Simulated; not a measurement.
# Cs3C2: from a guess to a relaxed structure, part 3 of 4

The task: take a trial cell of Cs3C2 to zero force and stress.

DFT PBE, scalar-relativistic, plane waves, PAW.

### 6 Relaxation repeated from the relaxed cell

input.yaml reads:

```yaml
crystal:
  lattice:
    - [6.2081307611, 0.0, 0.0]
    - [0.0, 6.2081307611, 0.0]
    - [0.0, 0.0, 6.2081307611]
  atoms:
    - { symbol: Cs, position: [0.0, 0.5, 0.5] }
    - { symbol: Cs, position: [0.5, 0.0, 0.5] }
    - { symbol: Cs, position: [0.5, 0.5, 0.0] }
    - { symbol: C, position: [0.5, 0.5, 0.5], spin: 1.91 }
    - { symbol: C, position: [0.0, 0.0, 0.0], spin: 2.72 }
basis:
  ecutwfc: 420
kpoints:
  mp_grid: { grid: [6, 6, 6] }
hamiltonian:
  xc: pbe
scf:
  occupations: { method: gaussian, width: 0.1 }
output:
  forces: true
  stress: true
  eigenvalues: true
  populations: true
magnetization:
  spin_polarized: true
relax:
  adjacent_minimum: "off"
  f_tol: 0.01
  max_steps: 80
  cell: { stress_tol: 0.05 }
```

Command:

```
$ dft run input.yaml --threads 1 --pin off --max-ram 2048MiB --backend cpu --events-out ev --progress --plain --runs-dir out
```

What it wrote:

```text
Warning: RAYON_NUM_THREADS=1 ignored (pool sized by the plan → 1); use --threads N
Engine: dft, aarch64-unknown-linux-gnu
Pseudopotentials: kind: paw
Pseudopotential: Cs, paw, valence charge 9, recommended cutoff 420 eV (normal), Cs.paw
Pseudopotential: C, paw, valence charge 4, recommended cutoff 420 eV (normal), C.paw
Functional definition: PBE
  parameter kappa = 0.804
  parameter beta = 0.06672455060314922
  exchange = pbe_x(kappa = kappa, mu = beta*pi^2/3)
  correlation = pbe_c(beta = beta)
Crystal: 5 atoms, lattice volume = 239.267 Å³
Basis set: ecut = 420 eV, 4697 PW (Γ), exchange–correlation on 90×90×90 points (8 copies of the dense FFT grid, shifted against one another)
Bands: 25, of which v1, the nominal top of the filled ones, is band 18 counted from 1 (17 counted from 0)
Symmetry: 48 space group operations
Space group: Pm-3m (ITA 221), of the structure as read, at distance tolerance 6.2e-5 Å
Magnetic group: BNS 221.92 (UNI 1594), of the structure as read, at distance tolerance 6.2e-5 Å
k-points: 20 of 216
Non-local potential: Cs, projectors of the file, l = 0: 3, l = 1: 2, l = 2: 2, l = 3: 2
Non-local potential: C, projectors of the file, l = 0: 2, l = 1: 2, l = 2: 1
PAW form: soft (Blöchl's): semilocal exchange-correlation on the pseudo side does not see the compensation charge
PAW one-centre angular grid: Cs, 194 points (default); XC on 64 Gauss nodes
PAW one-centre angular grid: C, 110 points (default); XC on 64 Gauss nodes
Initial density: superposition of atomic densities (chi_scale 0.1, normalization cell, long waves kept (reshape's long-wave potential 0.01 eV rms))
Starting moments: Σ|m| = 4.63 μB on 2 of 5 sites
Initial wavefunctions: pseudopotential atomic-orbital guess
Functional: x = pbe(κ = 0.804, μ = 0.2195149727645171), c = pbe(β = 0.06672455060314922)
SCF iter   1: F=—  HF=-17505.762543 eV  |F-HF|=—  |Δ(HF+E_count)|=         —  Δρ=2.44e-2 (↑2.44e-2 ↓1.87e-2)  dr2=1.10e1  dr2_m=3.90e-1  M=3.748 μB ∫|m|=3.779 μB  β_m=0.30  ethr=3.10e-3  ⟨swp⟩=8.4  Hψ=5290  notcnv=0
preconditioner: auto → Kerker (q_TF=auto, 1.980 Å⁻¹)  [metal: Δε(μ)=0.008 eV  Ē_g=9.580 eV  σ=0.100 eV  W_gap=0.05  n_scr=26 (ndim 8)  ℏωp=12.9 eV  f_vac=0.000  D(μ)=10.34/eV (n_scr^D=80)]
spin=Collinear: Kerker preconditioning applied to the charge; magnetization (m = ρ↑ − ρ↓) channel mixes plain (no charge-response kernel on spin).
SCF iter   2: F=—  HF=-17504.980856 eV  |F-HF|=—  |Δ(HF+E_count)|=   7.82e-1  Δρ=7.65e-3 (↑7.65e-3 ↓4.93e-3)  dr2=1.22e0  dr2_m=3.02e-2  M=5.000 μB ∫|m|=5.001 μB  β_m=1.00  ethr=3.10e-3  ⟨swp⟩=2.6  Hψ=1798  notcnv=0  defer=61
SCF iter   3: F=—  HF=-17504.917869 eV  |F-HF|=—  |Δ(HF+E_count)|=   6.30e-2  Δρ=5.35e-3 (↑5.35e-3 ↓3.40e-3)  dr2=8.12e-1  dr2_m=4.33e-3  M=5.000 μB ∫|m|=5.001 μB  β_m=0.30  ethr=3.10e-3  ⟨swp⟩=2.0  Hψ=1460  notcnv=0  defer=102
SCF iter   4: F=—  HF=-17504.766662 eV  |F-HF|=—  |Δ(HF+E_count)|=   1.51e-1  Δρ=3.65e-3 (↑3.07e-3 ↓3.65e-3)  dr2=1.32e-1  dr2_m=6.96e-3  M=5.001 μB ∫|m|=5.002 μB  β_m=0.30  ethr=2.32e-3  ⟨swp⟩=2.3  Hψ=1209  notcnv=0  defer=102
SCF iter   5: F=—  HF=-17504.775681 eV  |F-HF|=—  |Δ(HF+E_count)|=   9.02e-3  Δρ=2.26e-3 (↑2.26e-3 ↓1.31e-3)  dr2=4.15e-2  dr2_m=4.07e-3  M=5.000 μB ∫|m|=5.002 μB  β_m=0.30  ethr=3.78e-4  ⟨swp⟩=2.1  Hψ=1724  notcnv=0  defer=93
SCF iter   6: F=—  HF=-17504.785654 eV  |F-HF|=—  |Δ(HF+E_count)|=   9.97e-3  Δρ=1.96e-3 (↑1.75e-3 ↓1.96e-3)  dr2=1.22e-2  dr2_m=5.36e-3  M=5.000 μB ∫|m|=5.004 μB  β_m=0.30  ethr=1.19e-4  ⟨swp⟩=1.9  Hψ=1140  notcnv=0  defer=93
SCF iter   7: F=—  HF=-17504.804765 eV  |F-HF|=—  |Δ(HF+E_count)|=   1.91e-2  Δρ=1.60e-3 (↑1.60e-3 ↓5.75e-4)  dr2=4.59e-2  dr2_m=1.16e-3  M=5.000 μB ∫|m|=5.002 μB  β_m=1.00  ethr=3.47e-5  ⟨swp⟩=3.0  Hψ=1745  notcnv=0  defer=93
SCF iter   8: F=—  HF=-17504.804405 eV  |F-HF|=—  |Δ(HF+E_count)|=   3.60e-4  Δρ=1.06e-3 (↑7.40e-4 ↓1.06e-3)  dr2=1.58e-3  dr2_m=1.65e-3  M=5.000 μB ∫|m|=5.004 μB  β_m=0.30  ethr=3.47e-5  ⟨swp⟩=2.6  Hψ=1901  notcnv=0  defer=93
SCF iter   9: F=—  HF=-17504.806018 eV  |F-HF|=—  |Δ(HF+E_count)|=   1.61e-3  Δρ=6.58e-4 (↑6.22e-4 ↓6.58e-4)  dr2=2.13e-4  dr2_m=8.47e-4  M=5.000 μB ∫|m|=5.004 μB  β_m=0.30  ethr=4.51e-6  ⟨swp⟩=2.0  Hψ=1086  notcnv=0  defer=93
SCF iter  10: F=—  HF=-17504.807295 eV  |F-HF|=—  |Δ(HF+E_count)|=   1.28e-3  Δρ=5.05e-4 (↑5.05e-4 ↓4.17e-4)  dr2=1.07e-4  dr2_m=4.62e-4  M=5.000 μB ∫|m|=5.004 μB  β_m=0.30  ethr=6.09e-7  ⟨swp⟩=2.0  Hψ=1504  notcnv=0  defer=93
SCF iter  11: F=—  HF=-17504.807787 eV  |F-HF|=—  |Δ(HF+E_count)|=   4.92e-4  Δρ=5.39e-4 (↑3.35e-4 ↓5.39e-4)  dr2=6.30e-4  dr2_m=4.14e-4  M=5.000 μB ∫|m|=5.005 μB  β_m=0.30  ethr=3.06e-7  ⟨swp⟩=2.7  Hψ=1537  notcnv=0  defer=93
SCF iter  12: F=—  HF=-17504.808101 eV  |F-HF|=—  |Δ(HF+E_count)|=   3.14e-4  Δρ=4.70e-4 (↑2.35e-4 ↓4.70e-4)  dr2=7.97e-4  dr2_m=2.70e-4  M=5.000 μB ∫|m|=5.005 μB  β_m=0.30  ethr=3.06e-7  ⟨swp⟩=2.0  Hψ=1076  notcnv=0  defer=93
Mixer restart at iter 12: flushing history
spin-set hold released at iteration 12 (site moments contracting): the magnetisation degrees of freedom join the quasi-Newton model from the next iteration; the mixer history was flushed
SCF iter  13: F=—  HF=-17504.808218 eV  |F-HF|=—  |Δ(HF+E_count)|=   1.17e-4  Δρ=3.22e-4 (↑2.25e-4 ↓3.22e-4)  dr2=3.82e-4  dr2_m=1.58e-4  M=5.000 μB ∫|m|=5.005 μB  β_m=0.64  ethr=3.06e-7  ⟨swp⟩=2.0  Hψ=1101  notcnv=0  defer=93
SCF iter  14: F=—  HF=-17504.808382 eV  |F-HF|=—  |Δ(HF+E_count)|=   1.64e-4  Δρ=1.36e-4 (↑4.44e-5 ↓1.36e-4)  dr2=3.27e-4  dr2_m=1.26e-5  M=5.000 μB ∫|m|=5.006 μB  β_m=0.69  ethr=3.06e-7  ⟨swp⟩=2.6  Hψ=1465  notcnv=0  defer=93
SCF iter  15: F=—  HF=-17504.808335 eV  |F-HF|=—  |Δ(HF+E_count)|=   4.69e-5  Δρ=5.26e-5 (↑5.04e-5 ↓5.26e-5)  dr2=3.92e-5  dr2_m=3.61e-6  M=5.000 μB ∫|m|=5.006 μB  β_m=0.85  ethr=3.06e-7  ⟨swp⟩=1.8  Hψ=1060  notcnv=0  defer=93
SCF iter  16: F=—  HF=-17504.808382 eV  |F-HF|=—  |Δ(HF+E_count)|=   4.73e-5  Δρ=1.99e-5 (↑1.99e-5 ↓9.80e-6)  dr2=3.53e-6  dr2_m=2.14e-7  M=5.000 μB ∫|m|=5.006 μB  β_m=0.90  ethr=1.12e-7  ⟨swp⟩=2.0  Hψ=1199  notcnv=0  defer=93
SCF iter  17: F=—  HF=-17504.808384 eV  |F-HF|=—  |Δ(HF+E_count)|=   1.36e-6  Δρ=7.99e-6 (↑7.99e-6 ↓6.70e-6)  dr2=8.42e-7  dr2_m=3.79e-8  M=5.000 μB ∫|m|=5.006 μB  β_m=0.91  ethr=1.01e-8  ⟨swp⟩=2.0  Hψ=1113  notcnv=0  defer=93
SCF iter  18: F=—  HF=-17504.808384 eV  |F-HF|=—  |Δ(HF+E_count)|=   4.53e-7  Δρ=3.21e-6 (↑2.23e-6 ↓3.21e-6)  dr2=9.49e-8  dr2_m=1.03e-8  M=5.000 μB ∫|m|=5.006 μB  β_m=0.95  ethr=2.86e-10  ⟨swp⟩=10.2  Hψ=5197  notcnv=0
SCF iter  19: F=-17504.808384 eV  HF=-17504.808384 eV  |F-HF|=1.49e-8  |Δ(HF+E_count)|=   1.25e-7  Δρ=5.44e-7 (↑5.44e-7 ↓4.31e-7)  dr2=5.58e-9  dr2_m=5.73e-11  M=5.000 μB ∫|m|=5.006 μB  ethr=2.71e-10  ⟨swp⟩=5.0  Hψ=3608  notcnv=0
SCF 1 converged in 19 iterations: F = -17504.808384 eV  dr2 = 5.58e-9
relax step   1: F+E_penalty+E_count = -17504.80838434 eV  Δ(F+E_penalty+E_count) = +0.000e0 eV  max|allowed force component| = 9.729e-30 eV/Å  Δτ_max = 0.0000 Å  P = +0.011 GPa  Ω = 239.267 Å³  (19 SCF iters, dr2 threshold 1.00e-7 eV, accepted)
Initial density: handed on by an earlier stage of this run
Starting moments: Σ|m| = 4.63 μB on 2 of 5 sites; this step starts from the density that it was given
Initial wavefunctions: pseudopotential atomic-orbital guess (no wavefunctions were taken with the density)
iter 1 solved again at ethr=7.32e-7 eV; its pass at ethr=3.10e-3 eV (dr2=2.56e-4 eV) is discarded
SCF iter   1: F=—  HF=-17504.808416 eV  |F-HF|=—  |Δ(HF+E_count)|=         —  Δρ=5.81e-7 (↑5.67e-7 ↓5.81e-7)  dr2=5.64e-9  dr2_m=2.11e-10  M=5.000 μB ∫|m|=5.006 μB  β_m=0.30  ethr=7.32e-7  ⟨swp⟩=4.0  Hψ=8707  notcnv=0
eigensolver tolerance schedule: the retry pair's looser diagonalisation over-reported the residual by 45474.77 of it (diagonalisation noise at an unbounded share of the residual, at the tolerance the schedule requests for it); recorded, not acted on — ethr = c·dr2/N_el stays at c = 1.0e-1
preconditioner: auto → Kerker (q_TF=auto, 1.980 Å⁻¹)  [metal: Δε(μ)=0.017 eV  Ē_g=9.373 eV  σ=0.100 eV  W_gap=0.10  n_scr=26 (ndim 8)  ℏωp=12.9 eV  f_vac=0.040  D(μ)=4.99/eV (n_scr^D=26)]
spin=Collinear: Kerker preconditioning applied to the charge; magnetization (m = ρ↑ − ρ↓) channel mixes plain (no charge-response kernel on spin).
SCF iter   2: F=—  HF=-17504.808384 eV  |F-HF|=—  |Δ(HF+E_count)|=   3.12e-5  Δρ=4.49e-7 (↑4.49e-7 ↓4.02e-7)  dr2=4.59e-9  dr2_m=3.10e-11  M=5.000 μB ∫|m|=5.006 μB  β_m=0.57  ethr=1.61e-11  ⟨swp⟩=3.1  Hψ=2177  notcnv=0
SCF iter   3: F=—  HF=-17504.808384 eV  |F-HF|=—  |Δ(HF+E_count)|=   6.29e-9  Δρ=3.10e-7 (↑3.04e-7 ↓3.10e-7)  dr2=2.29e-9  dr2_m=6.51e-12  M=5.000 μB ∫|m|=5.006 μB  β_m=0.79  ethr=1.31e-11  ⟨swp⟩=2.0  Hψ=1142  notcnv=0
SCF iter   4: F=—  HF=-17504.808384 eV  |F-HF|=—  |Δ(HF+E_count)|=   8.87e-9  Δρ=3.74e-7 (↑1.42e-7 ↓3.74e-7)  dr2=1.31e-9  dr2_m=9.76e-11  M=5.000 μB ∫|m|=5.006 μB  β_m=0.82  ethr=6.54e-12  ⟨swp⟩=2.1  Hψ=1556  notcnv=0
SCF iter   5: F=—  HF=-17504.808384 eV  |F-HF|=—  |Δ(HF+E_count)|=  5.82e-10  Δρ=3.53e-7 (↑1.06e-7 ↓3.53e-7)  dr2=1.43e-9  dr2_m=7.89e-11  M=5.000 μB ∫|m|=5.006 μB  β_m=0.91  ethr=3.75e-12  ⟨swp⟩=2.0  Hψ=1302  notcnv=0
SCF iter   6: F=—  HF=-17504.808384 eV  |F-HF|=—  |Δ(HF+E_count)|=  4.37e-11  Δρ=2.02e-7 (↑7.46e-8 ↓2.02e-7)  dr2=5.80e-10  dr2_m=2.18e-11  M=5.000 μB ∫|m|=5.006 μB  β_m=0.74  ethr=3.75e-12  ⟨swp⟩=1.1  Hψ=1003  notcnv=0
SCF iter   7: F=-17504.808384 eV  HF=-17504.808384 eV  |F-HF|=7.28e-12  |Δ(HF+E_count)|=  5.82e-11  Δρ=4.99e-8 (↑3.30e-8 ↓4.99e-8)  dr2=3.20e-11  dr2_m=1.88e-12  M=5.000 μB ∫|m|=5.006 μB  ethr=1.00e-12  ⟨swp⟩=3.2  Hψ=3467  notcnv=0
SCF 2 converged in 7 iterations: F = -17504.808384 eV  dr2 = 3.20e-11
relax step   2: F+E_penalty+E_count = -17504.80838434 eV  Δ(F+E_penalty+E_count) = -5.512e-9 eV  max|allowed force component| = 1.084e-29 eV/Å  Δτ_max = 0.0000 Å  P = +0.011 GPa  Ω = 239.267 Å³  stress off target by 1.08e-2 GPa  SCF on the basis re-selected at this cell (its energy is not comparable with the rows above)  (7 SCF iters)
basis re-selected at this cell: Δ(F+E_penalty+E_count) = -5.512e-9 eV, ΔP = +0.000 GPa vs the last step (what re-selecting the basis moved, of the pressure what is left beyond the Pulay correction that the steps carried, after the strain that the cell walked since its last selection, with what the two solves' SCF thresholds leave and, on support functions, any second-order correction that the steps lacked; it is no measure of the basis error at this ecutwfc). This SCF's stress stands 1.08e-2 GPa from its target on what of the cell is left free (relax.cell.stress_tol is 5.00e-2 GPa) and its largest allowed force component is 1.08e-29 eV/Å (relax.f_tol is 1.00e-2 eV/Å): within both
SCF converged after 7 iterations
Magnetization: 5.0001 μB (20.0000 up, 15.0000 down)
Absolute magnetization: 5.0042 μB (∫|ρ↑−ρ↓|, with the PAW one-centre terms)
Spin contamination: 0.0733 ħ² per cell (⟨S²⟩ above its minimum at these occupations)
Per-site moments (μB) at R_I (Å): [(0.05808633820367599, 1.280426969476875), (0.058086338203675876, 1.280426969476875), (0.058086338203675585, 1.280426969476875), (1.7329851237939444, 1.280426969476875), (2.473005823232438, 1.8107971858624776)]
Free energy (F): -17504.808384 eV
Harris-Foulkes:  -17504.808384 eV  (|F-HF|=7.28e-12)
Internal energy: -17504.783428 eV  (E = F + TS)
E sigma→0 (E₀):  -17504.795906 eV
Entropy (-TS):   -0.024956 eV (-4.991 meV/atom)
Fermi energy:    4.094905 eV
--- Per-component energies (eV) ---
  E_band       = -212.287540
  E_kinetic    = 586.924358
  E_local      = -1208.902098  (includes V_loc(G=0)·N_el)
  E_nonlocal   = 146.879177
  E_hartree    = 413.478274
  E_xc         = -614.215346
  E_vxc        = -491.722427  (∫ρ·V_xc dr)
  E_paw        = -15396.006524  (= ΣΔE_a)
  E_vpaw       = -72.423173  (= ΣTr[D̂ρ^β])
  E_aug_tail   = 0.000003  (compensation charges beyond the density's cutoff)
  E_ewald      = -1432.941272
  E_smearing   = -0.024956  (= −TS)
  E_closure    = -0.000000  (closes the sum)
  Σ components = -17504.808384   (vs F -17504.808384, Δ=0.00e0)
--- Forces (eV/Å), atoms counted from 1 ---
  atom   1  Cs     0.00000000     0.00000000     0.00000000
  atom   2  Cs     0.00000000    -0.00000000     0.00000000
  atom   3  Cs     0.00000000     0.00000000     0.00000000
  atom   4  C      0.00000000    -0.00000000     0.00000000
  atom   5  C     -0.00000000    -0.00000000    -0.00000000
  max |Σ_I F_I| component: 2.99e-29 eV/Å
--- Stress (GPa, compression-positive) ---
        0.010780      -0.000000       0.000000
       -0.000000       0.010780       0.000000
        0.000000       0.000000       0.010780
  P = ⅓ Tr σ = 0.0108 GPa (0.108 kbar)
--- Band table (eV; the first three rows and the last of 40) ---
  k-point 0 ↑: bands = ["-19.0062", "-18.8962", "-18.8962", "-6.1771", "-6.1771", "-6.1771", "-5.7948", "-5.7948", "-5.7948", "-5.4980", "-5.4980", "-5.4980", "-5.3757", "-5.2746", "2.8110", "2.8110", "2.8110", "3.6541", "3.6541", "3.6541", "4.2635", "5.5026", "5.5026", "5.9471", "5.9471"]
  k-point 1 ↑: bands = ["-18.9997", "-18.9026", "-18.8961", "-6.2399", "-6.1529", "-6.1529", "-5.8042", "-5.8042", "-5.7996", "-5.7823", "-5.5170", "-5.5170", "-5.3474", "-4.8789", "2.6885", "2.7899", "2.7899", "3.3321", "3.6188", "3.6188", "4.5397", "5.6265", "5.6845", "6.0103", "6.1580"]
  k-point 2 ↑: bands = ["-18.9830", "-18.9191", "-18.8960", "-6.3760", "-6.0934", "-6.0934", "-5.9636", "-5.8344", "-5.8344", "-5.8092", "-5.5547", "-5.5547", "-5.3055", "-4.4380", "2.4975", "2.7492", "2.7492", "2.7804", "3.5575", "3.5575", "5.1184", "5.8439", "6.1654", "6.1665", "6.6822"]
  k-point 19 ↓: bands = ["-18.8868", "-18.8868", "-18.8868", "-6.6346", "-6.1134", "-6.1134", "-6.1134", "-5.5583", "-5.5583", "-5.5583", "-5.3211", "-5.3211", "-2.4241", "-1.6983", "3.6788", "3.6788", "3.6788", "5.0303", "5.0303", "5.0303", "6.1494", "6.8268", "6.8268", "6.8268", "7.4933"]
--- Relaxed structure (1 steps of the walk, 1 accepted, 1 SCFs on fresh bases) ---
  F+E_penalty+E_count = -17504.80838434 eV   max|allowed force component| = 1.084e-29 eV/Å   (the final SCF, on the basis selected at the relaxed cell)
  cell:  # Å, volume = 239.2669 Å³
    - [6.2081307611, 0.0, 0.0]
    - [0.0, 6.2081307611, 0.0]
    - [0.0, 0.0, 6.2081307611]
  atoms:
    - { symbol: Cs, position: [0.0, 0.5, 0.5] }
    - { symbol: Cs, position: [0.5, 0.0, 0.5] }
    - { symbol: Cs, position: [0.5, 0.5, 0.0] }
    - { symbol: C, position: [0.5, 0.5, 0.5] }
    - { symbol: C, position: [0.0, 0.0, 0.0] }
--- Löwdin populations: 5 sites ---
  site symbol       q [e]    m [muB]
     0     Cs      8.2301     0.0264
     1     Cs      8.2301     0.0264
     2     Cs      8.2301     0.0264
     3      C      5.1884     2.1497
     4      C      4.7395     2.6565
  spilling = 0.010910 (of n_electrons = 35.000000)
```

It took 45 s on 1 thread of Arm Neoverse V2, shared host; peak memory 0.57 GiB.

Step by step:

```csv
step,E - E(step 1) (eV/cell),largest force component (eV/Å),pressure (GPa),volume (Å³)
1,0.0000,0.0000,0.01,239.27
2,0.0000,0.0000,0.01,239.27
```

Step 1 is the start. Step 2 repeats the geometry before it on a plane-wave basis chosen anew for that cell, so its energy need not be comparable with the rows above.

|  | before | after | change |
| --- | --- | --- | --- |
| a (Å) | 6.208 | 6.208 | 0.0 % |
| b (Å) | 6.208 | 6.208 | 0.0 % |
| c (Å) | 6.208 | 6.208 | 0.0 % |
| volume (Å³/atom) | 47.85 | 47.85 | 0.0 % |
| shortest distance (Å) | 3.104 | 3.104 | 0.0 % |
| space group (0.01 Å) | Pm-3m | Pm-3m | same |

The run keeps the 48 symmetry operations of the start, so it could not have lowered the symmetry.

Site by site:

| atom | moment in the atom's sphere (μB) | Löwdin electrons |
| --- | --- | --- |
| Cs1 | 0.06 | 8.23 |
| Cs2 | 0.06 | 8.23 |
| Cs3 | 0.06 | 8.23 |
| C4 | 1.73 | 5.19 |
| C5 | 2.47 | 4.74 |

The Löwdin counts miss 0.38 of the 35 electrons, which the atomic orbitals do not span, so they are no charges.

[end of part 3 of 4]
